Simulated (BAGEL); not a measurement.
# SiPH5O2 (SMILES O[SiH2]OP): a chain of runs

Wanted: a single-point energy (HF/6-31G*), then the energy (NEVPT2(2,2)/6-31G*), then a single-point energy (CASPT2(2,2)/6-31G*) of SiPH5O2. 

The results are computed with BAGEL 1.2.2.

### Step 1. Starting point

SiPH5O2: 9 atoms, total charge 0, spin state singlet. SMILES: `O[SiH2]OP`. The Si2–O3 distance was set to 4.613 Å, away from the relaxed value. At this shape a bond of the SMILES string is far longer than usual.

Bond lengths: O1–Si2 1.637 Å, O3–P4 1.646 Å, O1–H5 0.958 Å, Si2–H6 1.486 Å, Si2–H7 1.473 Å, P4–H8 1.424 Å, P4–H9 1.424 Å. Angles: O1–Si2–H6 109.8°, O1–Si2–H7 106.9°, Si2–O1–H5 118.2°, O3–P4–H8 98.7°, O3–P4–H9 98.7°, H6–Si2–H7 113.3°, H8–P4–H9 92.2°.

### Step 2. A single-point energy at HF/6-31G(d) (density fitting with svp-jkfit, spherical functions) (run 1)

The input, hf.json:

```json
{ "bagel" : [

{
  "title" : "molecule",
  "basis" : "6-31gs.json",
  "df_basis" : "svp-jkfit",
  "angstrom" : true,
  "geometry" : [
    { "atom" : "O", "xyz" : [       0.619645,       3.556494,      -3.097668 ] },
    { "atom" : "Si", "xyz" : [       1.745245,       2.974194,      -2.061168 ] },
    { "atom" : "O", "xyz" : [       0.302400,      -0.778100,       0.201800 ] },
    { "atom" : "P", "xyz" : [      -0.942200,      -0.834900,       1.277600 ] },
    { "atom" : "H", "xyz" : [      -0.071155,       4.119094,      -2.745368 ] },
    { "atom" : "H", "xyz" : [       2.098145,       4.017494,      -1.063468 ] },
    { "atom" : "H", "xyz" : [       2.892045,       2.535694,      -2.875868 ] },
    { "atom" : "H", "xyz" : [      -0.305900,      -1.590900,       2.302600 ] },
    { "atom" : "H", "xyz" : [      -1.612000,      -1.984300,       0.770600 ] }
  ]
},

{
  "title" : "hf"
},

{
  "title" : "print",
  "file" : "orbitals.molden",
  "orbitals" : true
}

]}
```

The basis set 6-31G* is read from a file made from the Basis Set Exchange's data (not shown).

Launch:

```console
$ BAGEL_NUM_THREADS=1 BAGEL hf.json > hf.out
```

Log:

```text
* using 1 threads per process

  ===============================================================
  ===============================================================

  *** Geometry ***

  { "atom" : "O", "xyz" : [      1.170959,      6.720800,     -5.853744 ] },
  { "atom" : "Si", "xyz" : [      3.298035,      5.620412,     -3.895043 ] },
  { "atom" : "O", "xyz" : [      0.571453,     -1.470396,      0.381347 ] },
  { "atom" : "P", "xyz" : [     -1.780500,     -1.577732,      2.414314 ] },
  { "atom" : "H", "xyz" : [     -0.134463,      7.783960,     -5.187994 ] },
  { "atom" : "H", "xyz" : [      3.964919,      7.591963,     -2.009663 ] },
  { "atom" : "H", "xyz" : [      5.465173,      4.791767,     -5.434603 ] },
  { "atom" : "H", "xyz" : [     -0.578067,     -3.006365,      4.351283 ] },
  { "atom" : "H", "xyz" : [     -3.046239,     -3.749784,      1.456223 ] },

  Number of auxiliary basis functions:      500

  Since a DF basis is specified, we compute 2- and 3-index integrals:
    o Being stored without compression. Storage requirement is 0.022 GB

  Number of basis functions:       74
  Number of electrons      :       50

    * METHOD: MOLECULE                             0.24

  *** RHF ***

  === Nuclear Repulsion ===
   169.7183933987

      * DIIS with orbital gradients will be used.

  === RHF iteration (6-31gs.json) ===
      0       -781.60513374          0.02836755           0.08
      1       -777.37852808          0.05765560           0.08
      2       -781.86689657          0.01662572           0.08
      3       -781.98457546          0.00766073           0.08
      4       -782.02224867          0.00268568           0.08
      5       -782.03422559          0.00091653           0.08
      6       -782.04189703          0.00172564           0.08
      7       -782.04368465          0.00152733           0.08
      8       -782.04535149          0.00080838           0.08
      9       -782.04619441          0.00012690           0.08
[... 12 lines of this table left out ...]
     22       -782.04621654          0.00000005           0.08
     23       -782.04621654          0.00000002           0.07
     24       -782.04621654          0.00000001           0.08
     25       -782.04621654          0.00000001           0.08
    * SCF iteration converged.

    * Permanent dipole moment:
           (   -0.973812,    -3.694803,     1.551547) a.u.

    * METHOD: HF                                   2.15

    * METHOD: PRINT                                0.01

  ===============================================================
```

It took 2.5 s on 1 thread of Arm Neoverse V2, shared host; peak memory 0.15 GiB.

### Step 3. The energy at NEVPT2(2,2)/6-31G(d) (density fitting with svp-jkfit, spherical functions) (run 2)

The input, nevpt2.json:

```json
{ "bagel" : [

{
  "title" : "molecule",
  "basis" : "6-31gs.json",
  "df_basis" : "svp-jkfit",
  "angstrom" : true,
  "geometry" : [
    { "atom" : "O", "xyz" : [       0.619645,       3.556494,      -3.097668 ] },
    { "atom" : "Si", "xyz" : [       1.745245,       2.974194,      -2.061168 ] },
    { "atom" : "O", "xyz" : [       0.302400,      -0.778100,       0.201800 ] },
    { "atom" : "P", "xyz" : [      -0.942200,      -0.834900,       1.277600 ] },
    { "atom" : "H", "xyz" : [      -0.071155,       4.119094,      -2.745368 ] },
    { "atom" : "H", "xyz" : [       2.098145,       4.017494,      -1.063468 ] },
    { "atom" : "H", "xyz" : [       2.892045,       2.535694,      -2.875868 ] },
    { "atom" : "H", "xyz" : [      -0.305900,      -1.590900,       2.302600 ] },
    { "atom" : "H", "xyz" : [      -1.612000,      -1.984300,       0.770600 ] }
  ]
},

{ "title" : "hf" },

{ "title" : "nevpt2", "nstate" : 1, "nact" : 2, "nclosed" : 24, "active" : [23, 26], "maxiter" : 200, "natocc" : true, "ncore" : 12 },

{ "title" : "print", "file" : "orbitals.molden", "orbitals" : true }

]}
```

The basis set 6-31G* is read from a file made from the Basis Set Exchange's data (not shown).

Launch:

```console
$ BAGEL_NUM_THREADS=1 BAGEL nevpt2.json > nevpt2.out
```

Log:

```text
* using 1 threads per process

  ===============================================================
  ===============================================================

  *** Geometry ***

  { "atom" : "O", "xyz" : [      1.170959,      6.720800,     -5.853744 ] },
  { "atom" : "Si", "xyz" : [      3.298035,      5.620412,     -3.895043 ] },
  { "atom" : "O", "xyz" : [      0.571453,     -1.470396,      0.381347 ] },
[... 5 lines of this table left out ...]
  { "atom" : "H", "xyz" : [     -3.046239,     -3.749784,      1.456223 ] },

  Number of auxiliary basis functions:      500

  Since a DF basis is specified, we compute 2- and 3-index integrals:
    o Being stored without compression. Storage requirement is 0.022 GB

[... 18 lines left out ...]
    * SCF iteration converged.
[... 1 line left out ...]
    * Permanent dipole moment:
[... 28 lines left out ...]
    * Second-order optimization converged. *

     guess   0:   closed 1.                   open ..

  === FCI iteration ===

      0  0      -781.98204987     1.18e-01      0.00
      1  0      -782.17215449     4.23e-02      0.00
      2  0 *    -782.19326372     3.11e-16      0.00

     * ci vector, state   0, <S^2> = 0.0000
       2.     0.7238073071
       .2    -0.6900021610

  === DF-NEVPT2 calculation ===

    * 3-index integral transformation done
    * assembly done

      NEVPT2 correlation energy:   -0.4898531299      0.11

          (+0)     -0.4008194393
          (+0)'    -0.0121974507
          (+1)     -0.0250434992
          (+1)'    -0.0000000000
          (+2)     -0.0000066862
          (-1)     -0.0517743306
          (-1)'     0.0000000000
          (-2)     -0.0000117239

      NEVPT2 total energy:       -782.6831168532

    * METHOD: NEVPT2                               6.45

    * METHOD: PRINT                                0.01

  ===============================================================
```

Run time: 9 s. Hardware: 1 thread of Arm Neoverse V2, shared host; peak memory 0.15 GiB.

### Step 4. A single-point energy at CASPT2(2,2)/6-31G(d) (density fitting with svp-jkfit, spherical functions) (run 3)

The input, input.json:

```json
{ "bagel": [

{
  "title": "molecule",
  "basis": "6-31gs.json",
  "df_basis": "svp-jkfit",
  "angstrom": "true",
  "geometry": [
    { "atom": "O", "xyz": [       0.619645,       3.556494,      -3.097668 ] },
    { "atom": "Si", "xyz": [       1.745245,       2.974194,      -2.061168 ] },
    { "atom": "O", "xyz": [       0.302400,      -0.778100,       0.201800 ] },
    { "atom": "P", "xyz": [      -0.942200,      -0.834900,       1.277600 ] },
    { "atom": "H", "xyz": [      -0.071155,       4.119094,      -2.745368 ] },
    { "atom": "H", "xyz": [       2.098145,       4.017494,      -1.063468 ] },
    { "atom": "H", "xyz": [       2.892045,       2.535694,      -2.875868 ] },
    { "atom": "H", "xyz": [      -0.305900,      -1.590900,       2.302600 ] },
    { "atom": "H", "xyz": [      -1.612000,      -1.984300,       0.770600 ] }
  ]
},

{ "title": "hf" },

{ "title": "casscf", "nstate": 1, "nact": 2, "nclosed": 24, "active": [23, 26], "maxiter": 200, "natocc": "true" },

{ "title": "print", "file": "orbitals.molden", "orbitals": "true" },

{ "title": "smith", "method": "caspt2", "ms": "true", "xms": "true", "sssr": "true", "shift": 0.2, "shift_imag": "true", "ncore": 12 }

]}
```

The basis set 6-31G* is read from a file made from the Basis Set Exchange's data (not shown).

Launch:

```console
$ BAGEL_NUM_THREADS=1 BAGEL input.json > input.out
```

Log:

```text
* using 1 threads per process

  ===============================================================
  ===============================================================

  *** Geometry ***

  { "atom" : "O", "xyz" : [      1.170959,      6.720800,     -5.853744 ] },
  { "atom" : "Si", "xyz" : [      3.298035,      5.620412,     -3.895043 ] },
  { "atom" : "O", "xyz" : [      0.571453,     -1.470396,      0.381347 ] },
[... 5 lines of this table left out ...]
  { "atom" : "H", "xyz" : [     -3.046239,     -3.749784,      1.456223 ] },

  Number of auxiliary basis functions:      500

  Since a DF basis is specified, we compute 2- and 3-index integrals:
    o Being stored without compression. Storage requirement is 0.022 GB

[... 18 lines left out ...]
    * SCF iteration converged.
[... 1 line left out ...]
    * Permanent dipole moment:
[... 27 lines left out ...]
    * Second-order optimization converged. *
[... 9 lines left out ...]
     * ci vector, state   0, <S^2> = 0.0000
[... 16 lines left out ...]
    * Zeroth order energy : state  0       -0.3391499317
[... 4 lines left out ...]
       #      aibj      arbs      arbi      airj      risj      airs      arst      rist         Etot      error   time
[... 2 lines left out ...]
       0  -0.39907  -0.00002  -0.05717  -0.02859  -0.00001  -0.01193  -0.00000  -0.00000   -0.4968023  0.0006860   0.06
       1  -0.39912  -0.00002  -0.05723  -0.02861  -0.00001  -0.01208  -0.00000  -0.00000   -0.4970740  0.0001214   0.05
       2  -0.39912  -0.00002  -0.05723  -0.02862  -0.00001  -0.01209  -0.00000  -0.00000   -0.4970830  0.0000204   0.05
       3  -0.39912  -0.00002  -0.05723  -0.02862  -0.00001  -0.01209  -0.00000  -0.00000   -0.4970833  0.0000022   0.05
       4  -0.39912  -0.00002  -0.05723  -0.02862  -0.00001  -0.01209   0.00000  -0.00000   -0.4970833  0.0000002   0.05

      ------------------------------------------------------------------------------------------------------------------

    * CASPT2 energy : state  0     -782.6932185356
        w/o shift correction       -782.6903470658
        reference weight              0.8550242401

    * METHOD: SMITH                                0.47

  ===============================================================
```

It took 9.3 s on 1 thread of Arm Neoverse V2, shared host; peak memory 0.15 GiB.

### Step 5. Summary of results

| quantity | value |
| --- | --- |
| run 1, HF/6-31G*: total energy | -782.04622 Eh |
| run 1, HF/6-31G*: dipole moment | 10.48 D |
| run 1, HF/6-31G*: HOMO energy | -6.08 eV |
| run 1, HF/6-31G*: LUMO energy | -2.68 eV |
| run 1, HF/6-31G*: HOMO–LUMO gap | 3.39 eV |
| run 2, NEVPT2(2,2)/6-31G*: total energy | -782.68312 Eh |
| run 3, CASPT2(2,2)/6-31G*: total energy | -782.69322 Eh |

**Reading.** One bond (run 1, HF/6-31G*) is far stretched, which a spin-restricted single reference describes badly; a broken-symmetry solution may lie lower.
